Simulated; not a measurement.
# Filling a hard-walled sphere of radius 2.69 bohr*, 21 to 26 electrons, part 2 of 2

a radial solver, non-relativistic spin-polarised Kohn-Sham, PBEsol, spherically averaged shells. Earlier steps stand in the parts before.

**5. 24 electrons**

Trying: add 1f up. Settings of this run:

```ini
kind = hard wall
xc = PBESOL
radius = 2.69  # bohr
z = 0  # e
electrons = 24
background = 0  # e
configuration = 1s2 1p6 1d10 1f(up 6, down 0)
```

Results of the run (chosen fields of its result record, rounded):

```text
{
  "status": "converged",
  "energy_total [hartree]": 183.15097,
  "energy_kinetic [hartree]": 58.3944,
  "energy_external [hartree]": 0.0,
  "energy_hartree [hartree]": 139.7972,
  "energy_xc [hartree]": -15.04062,
  "energy_background [hartree]": 0.0,
  "orbitals [level, occupation, hartree, mean radius in bohr]": [
    ["1s up", 1, 12.2066, 1.75096],
    ["1p up", 3, 12.6014, 1.84258],
    ["1d up", 5, 13.257, 1.91433],
    ["1f up", 6, 14.1387, 1.97191],
    ["1s down", 1, 12.2961, 1.73563],
    ["1p down", 3, 12.7003, 1.8347],
    ["1d down", 5, 13.3626, 1.90988]
  ],
  "r2_mean [bohr^2]": 3.717243,
  "mag [bohr magneton]": 6,
  "err": 5.7e-10
}
```

Trying: add 1f down. Changed: configuration = 1s2 1p6 1d10 1f(up 5, down 1).

Result:

```text
{
  "status": "converged",
  "energy_total [hartree]": 183.242495,
  "energy_kinetic [hartree]": 58.3971,
  "energy_external [hartree]": 0.0,
  "energy_hartree [hartree]": 139.7938,
  "energy_xc [hartree]": -14.94842,
  "energy_background [hartree]": 0.0,
  "orbitals [level, occupation, hartree, mean radius in bohr]": [
    ["1s up", 1, 12.2196, 1.74889],
    ["1p up", 3, 12.6157, 1.84155],
    ["1d up", 5, 13.2722, 1.91378],
    ["1f up", 5, 14.1545, 1.97161],
    ["1s down", 1, 12.2789, 1.73883],
    ["1p down", 3, 12.6811, 1.8364],
    ["1d down", 5, 13.342, 1.91088],
    ["1f down", 1, 14.2274, 1.96989]
  ],
  "r2_mean [bohr^2]": 3.717474,
  "mag [bohr magneton]": 4,
  "err": 4.4e-10
}
```

Trying: add 2s up. Changed: configuration = 1s2 1p6 1d10 2s(up 1, down 0) 1f(up 5, down 0).

Result:

```text
{
  "status": "converged",
  "energy_total [hartree]": 183.517575,
  "energy_kinetic [hartree]": 57.86584,
  "energy_external [hartree]": 0.0,
  "energy_hartree [hartree]": 140.5455,
  "energy_xc [hartree]": -14.89378,
  "energy_background [hartree]": 0.0,
  "orbitals [level, occupation, hartree, mean radius in bohr]": [
    ["1s up", 1, 12.251, 1.76157],
    ["1p up", 3, 12.6399, 1.85015],
    ["1d up", 5, 13.2893, 1.91949],
    ["2s up", 1, 14.5692, 1.20567],
    ["1f up", 5, 14.1656, 1.97541],
    ["1s down", 1, 12.3505, 1.76703],
    ["1p down", 3, 12.7351, 1.84852],
    ["1d down", 5, 13.3856, 1.91701]
  ],
  "r2_mean [bohr^2]": 3.655617,
  "mag [bohr magneton]": 6,
  "err": 2.5e-10
}
```

Trying: move 1f up to 1f down: the same state as a run above.

Trying: move 1f up to 2s up: the same state as a run above.

| candidate | configuration | above the lowest (hartree*) |
| --- | --- | --- |
| add 1f up | 1s2 1p6 1d10 1f(up 6, down 0) | lowest |
| add 1f down | 1s2 1p6 1d10 1f(up 5, down 1) | 0.0915 |
| add 2s up | 1s2 1p6 1d10 2s(up 1, down 0) 1f(up 5, down 0) | 0.367 |
| move 1f up to 1f down | 1s2 1p6 1d10 1f(up 5, down 1) | 0.0915 |
| move 1f up to 2s up | 1s2 1p6 1d10 2s(up 1, down 0) 1f(up 5, down 0) | 0.367 |

Kept: 1s2 1p6 1d10 1f(up 6, down 0).

From the same record, its empty bound levels (hartree) and its density (bohr, e/bohr³):

```text
empty: [["2s up", 14.517], ["2p up", 15.748], ["1g up", 15.227], ["2d up", 17.196], ["2s down", 14.549], ["1f down", 14.249], ["2p down", 15.794], ["1g down", 15.341], ["2d down", 17.254]]
r: [0.07712, 0.211, 0.3448, 0.4787, 0.6125, 0.7464, 0.8803, 1.014, 1.148, 1.282, 1.416, 1.55, 1.683, 1.817, 1.951, 2.085, 2.219, 2.353, 2.487, 2.62]
n: [0.02357, 0.02621, 0.03188, 0.04168, 0.05717, 0.08045, 0.1139, 0.1596, 0.2192, 0.2921, 0.3746, 0.4581, 0.5287, 0.5695, 0.5619, 0.4944, 0.3714, 0.2199, 0.08557, 0.01023]
```

**6. Electron number 25**

Trying: add 1f up. Settings of this run:

```ini
kind = hard wall
xc = PBESOL
radius = 2.69  # bohr
z = 0  # e
electrons = 25
background = 0  # e
configuration = 1s2 1p6 1d10 1f(up 7, down 0)
```

Results of the run (chosen fields of its result record, rounded):

```text
{
  "status": "converged",
  "energy_total [hartree]": 197.511886,
  "energy_kinetic [hartree]": 62.21629,
  "energy_external [hartree]": 0.0,
  "energy_hartree [hartree]": 151.2044,
  "energy_xc [hartree]": -15.90875,
  "energy_background [hartree]": 0.0,
  "orbitals [level, occupation, hartree, mean radius in bohr]": [
    ["1s up", 1, 12.6643, 1.75923],
    ["1p up", 3, 13.0545, 1.84821],
    ["1d up", 5, 13.7056, 1.91852],
    ["1f up", 7, 14.5831, 1.97519],
    ["1s down", 1, 12.7669, 1.74232],
    ["1p down", 3, 13.1673, 1.83953],
    ["1d down", 5, 13.8258, 1.91363]
  ],
  "r2_mean [bohr^2]": 3.743605,
  "mag [bohr magneton]": 7,
  "err": 9.4e-10
}
```

Trying: add 1f down. Changed: configuration = 1s2 1p6 1d10 1f(up 6, down 1).

Result:

```text
{
  "status": "converged",
  "energy_total [hartree]": 197.618792,
  "energy_kinetic [hartree]": 62.21926,
  "energy_external [hartree]": 0.0,
  "energy_hartree [hartree]": 151.2006,
  "energy_xc [hartree]": -15.8011,
  "energy_background [hartree]": 0.0,
  "orbitals [level, occupation, hartree, mean radius in bohr]": [
    ["1s up", 1, 12.6769, 1.75733],
    ["1p up", 3, 13.0682, 1.84727],
    ["1d up", 5, 13.7201, 1.91802],
    ["1f up", 6, 14.5981, 1.97491],
    ["1s down", 1, 12.7496, 1.74546],
    ["1p down", 3, 13.1481, 1.8412],
    ["1d down", 5, 13.8052, 1.91462],
    ["1f down", 1, 14.6868, 1.9729]
  ],
  "r2_mean [bohr^2]": 3.743844,
  "mag [bohr magneton]": 5,
  "err": 8.7e-11
}
```

Trying: add 2s up. Changed: configuration = 1s2 1p6 1d10 2s(up 1, down 0) 1f(up 6, down 0).

Result:

```text
{
  "status": "converged",
  "energy_total [hartree]": 197.905171,
  "energy_kinetic [hartree]": 61.68875,
  "energy_external [hartree]": 0.0,
  "energy_hartree [hartree]": 151.9654,
  "energy_xc [hartree]": -15.74894,
  "energy_background [hartree]": 0.0,
  "orbitals [level, occupation, hartree, mean radius in bohr]": [
    ["1s up", 1, 12.7079, 1.76963],
    ["1p up", 3, 13.0924, 1.8557],
    ["1d up", 5, 13.7374, 1.92363],
    ["2s up", 1, 15.0399, 1.20351],
    ["1f up", 6, 14.6096, 1.97866],
    ["1s down", 1, 12.8206, 1.77323],
    ["1p down", 3, 13.2019, 1.85322],
    ["1d down", 5, 13.8487, 1.92072]
  ],
  "r2_mean [bohr^2]": 3.683921,
  "mag [bohr magneton]": 7,
  "err": 1.8e-09
}
```

Trying: move 1f up to 1f down: the same state as a run above.

| candidate | configuration | above the lowest (hartree*) |
| --- | --- | --- |
| add 1f up | 1s2 1p6 1d10 1f(up 7, down 0) | lowest |
| add 1f down | 1s2 1p6 1d10 1f(up 6, down 1) | 0.107 |
| add 2s up | 1s2 1p6 1d10 2s(up 1, down 0) 1f(up 6, down 0) | 0.393 |
| move 1f up to 1f down | 1s2 1p6 1d10 1f(up 6, down 1) | 0.107 |

Kept: 1s2 1p6 1d10 1f(up 7, down 0).

**7. Electron number 26**

Trying: add 1f down. Settings of this run:

```ini
kind = hard wall
xc = PBESOL
radius = 2.69  # bohr
z = 0  # e
electrons = 26
background = 0  # e
configuration = 1s2 1p6 1d10 1f(up 7, down 1)
```

Results of the run (chosen fields of its result record, rounded):

```text
{
  "status": "converged",
  "energy_total [hartree]": 212.438794,
  "energy_kinetic [hartree]": 66.06192,
  "energy_external [hartree]": 0.0,
  "energy_hartree [hartree]": 163.0484,
  "energy_xc [hartree]": -16.67155,
  "energy_background [hartree]": 0.0,
  "orbitals [level, occupation, hartree, mean radius in bohr]": [
    ["1s up", 1, 13.1337, 1.76546],
    ["1p up", 3, 13.5205, 1.85281],
    ["1d up", 5, 14.168, 1.92214],
    ["1f up", 7, 15.0419, 1.97814],
    ["1s down", 1, 13.2194, 1.75199],
    ["1p down", 3, 13.6144, 1.84593],
    ["1d down", 5, 14.2677, 1.91829],
    ["1f down", 1, 15.1456, 1.97587]
  ],
  "r2_mean [bohr^2]": 3.768809,
  "mag [bohr magneton]": 6,
  "err": 2.6e-10
}
```

Trying: add 2s up. Changed: configuration = 1s2 1p6 1d10 2s(up 1, down 0) 1f(up 7, down 0).

Result:

```text
{
  "status": "converged",
  "energy_total [hartree]": 212.73672,
  "energy_kinetic [hartree]": 65.53234,
  "energy_external [hartree]": 0.0,
  "energy_hartree [hartree]": 163.826,
  "energy_xc [hartree]": -16.6216,
  "energy_background [hartree]": 0.0,
  "orbitals [level, occupation, hartree, mean radius in bohr]": [
    ["1s up", 1, 13.1644, 1.77741],
    ["1p up", 3, 13.5446, 1.86107],
    ["1d up", 5, 14.1853, 1.92766],
    ["2s up", 1, 15.5102, 1.20147],
    ["1f up", 7, 15.0535, 1.98182],
    ["1s down", 1, 13.2898, 1.77933],
    ["1p down", 3, 13.6679, 1.85784],
    ["1d down", 5, 14.3111, 1.92437]
  ],
  "r2_mean [bohr^2]": 3.710692,
  "mag [bohr magneton]": 8,
  "err": 1.2e-10
}
```

Trying: add 2s down. Changed: configuration = 1s2 1p6 1d10 2s(up 0, down 1) 1f(up 7, down 0).

Result:

```text
{
  "status": "converged",
  "energy_total [hartree]": 212.773143,
  "energy_kinetic [hartree]": 65.5501,
  "energy_external [hartree]": 0.0,
  "energy_hartree [hartree]": 163.8132,
  "energy_xc [hartree]": -16.59018,
  "energy_background [hartree]": 0.0,
  "orbitals [level, occupation, hartree, mean radius in bohr]": [
    ["1s up", 1, 13.1836, 1.79295],
    ["1p up", 3, 13.5539, 1.86541],
    ["1d up", 5, 14.1907, 1.92879],
    ["1f up", 7, 15.0576, 1.98197],
    ["1s down", 1, 13.2665, 1.76202],
    ["1p down", 3, 13.6558, 1.85323],
    ["1d down", 5, 14.3032, 1.92335],
    ["2s down", 1, 15.5463, 1.20532]
  ],
  "r2_mean [bohr^2]": 3.711274,
  "mag [bohr magneton]": 6,
  "err": 1.3e-10
}
```

Trying: move 1f down to 2s up: the same state as a run above.

Trying: move 1f down to 2s down: the same state as a run above.

Trying: move 1f up to 1f down. Changed: configuration = 1s2 1p6 1d10 1f(up 6, down 2).

Result:

```text
{
  "status": "converged",
  "energy_total [hartree]": 212.524914,
  "energy_kinetic [hartree]": 66.06409,
  "energy_external [hartree]": 0.0,
  "energy_hartree [hartree]": 163.0457,
  "energy_xc [hartree]": -16.58487,
  "energy_background [hartree]": 0.0,
  "orbitals [level, occupation, hartree, mean radius in bohr]": [
    ["1s up", 1, 13.1463, 1.76361],
    ["1p up", 3, 13.5343, 1.85189],
    ["1d up", 5, 14.1825, 1.92165],
    ["1f up", 6, 15.0569, 1.97786],
    ["1s down", 1, 13.2032, 1.75476],
    ["1p down", 3, 13.5964, 1.84738],
    ["1d down", 5, 14.2485, 1.91913],
    ["1f down", 2, 15.1256, 1.97639]
  ],
  "r2_mean [bohr^2]": 3.768973,
  "mag [bohr magneton]": 4,
  "err": 5.8e-11
}
```

| candidate | configuration | above the lowest (hartree*) |
| --- | --- | --- |
| add 1f down | 1s2 1p6 1d10 1f(up 7, down 1) | lowest |
| add 2s up | 1s2 1p6 1d10 2s(up 1, down 0) 1f(up 7, down 0) | 0.298 |
| add 2s down | 1s2 1p6 1d10 2s(up 0, down 1) 1f(up 7, down 0) | 0.334 |
| move 1f down to 2s up | 1s2 1p6 1d10 2s(up 1, down 0) 1f(up 7, down 0) | 0.298 |
| move 1f down to 2s down | 1s2 1p6 1d10 2s(up 0, down 1) 1f(up 7, down 0) | 0.334 |
| move 1f up to 1f down | 1s2 1p6 1d10 1f(up 6, down 2) | 0.0861 |

Lowest: 1s2 1p6 1d10 1f(up 7, down 1).

From the same record, its empty bound levels (hartree) and its density (bohr, e/bohr³):

```text
empty: [["2s up", 15.464], ["2p up", 16.688], ["1g up", 16.123], ["2d up", 18.131], ["2s down", 15.495], ["2p down", 16.733], ["1g down", 16.23], ["2d down", 18.186]]
r: [0.07765, 0.2115, 0.3453, 0.4791, 0.613, 0.7468, 0.8806, 1.014, 1.148, 1.282, 1.416, 1.55, 1.684, 1.817, 1.951, 2.085, 2.219, 2.353, 2.487, 2.62]
n: [0.02146, 0.02392, 0.02922, 0.03845, 0.05322, 0.07573, 0.1087, 0.1547, 0.2162, 0.2933, 0.3827, 0.4764, 0.5598, 0.6126, 0.614, 0.5483, 0.4176, 0.2502, 0.09814, 0.01178]
```

**8. The series side by side**

| N | configuration | unpaired | chemical potential (hartree*) | addition energy (hartree*) | rms radius (bohr*) |
| --- | --- | --- | --- | --- | --- |
| 21 | 1s2 1p6 1d10 1f(up 3, down 0) | 3 | 12.58 | 0.444 | 1.90 |
| 22 | 1s2 1p6 1d10 1f(up 4, down 0) | 4 | 13.03 | 0.444 | 1.91 |
| 23 | 1s2 1p6 1d10 1f(up 5, down 0) | 5 | 13.47 | 0.444 | 1.92 |
| 24 | 1s2 1p6 1d10 1f(up 6, down 0) | 6 | 13.92 | 0.444 | 1.93 |
| 25 | 1s2 1p6 1d10 1f(up 7, down 0) | 7 | 14.36 | 0.566 | 1.93 |
| 26 | 1s2 1p6 1d10 1f(up 7, down 1) | 6 | 14.93 | - | 1.94 |

Chemical potential E(N) - E(N-1); addition energy E(N+1) + E(N-1) - 2E(N).

Density of N = 26:

r (bohr*), 1000 × density and a bar:
```
     0.08      21.46 #
     0.28      26.16 #
     0.48      38.45 ##
     0.68      63.34 ###
     0.88     108.69 #####
     1.08     183.44 #########
     1.28     293.26 ##############
     1.48     429.82 #####################
     1.68     559.80 ###########################
     1.88     620.98 ##############################
     2.08     548.31 ##########################
     2.29     335.58 ################
     2.49      98.14 #####
     2.69       0.11
```

**9. Results**

The summary covers parts 1 to 2.

| quantity | value |
| --- | --- |
| closed shells at N | none in this range |
| largest addition energy | 0.566 hartree* at N = 25 (of N = 21 to 25) |
| most unpaired electrons | 7 at N = 25 |
| configuration at N = 26 | 1s2 1p6 1d10 1f(up 7, down 1) |

In words: No closed-shell configuration falls in this range; the second difference peaks at N = 25, where a shell is half full. Among the lowest states kept at each count, up to 7 electrons are unpaired (N = 25), since exchange favours parallel spins. Spherical averaging forbids deformation, and the greedy search can miss a lower configuration.
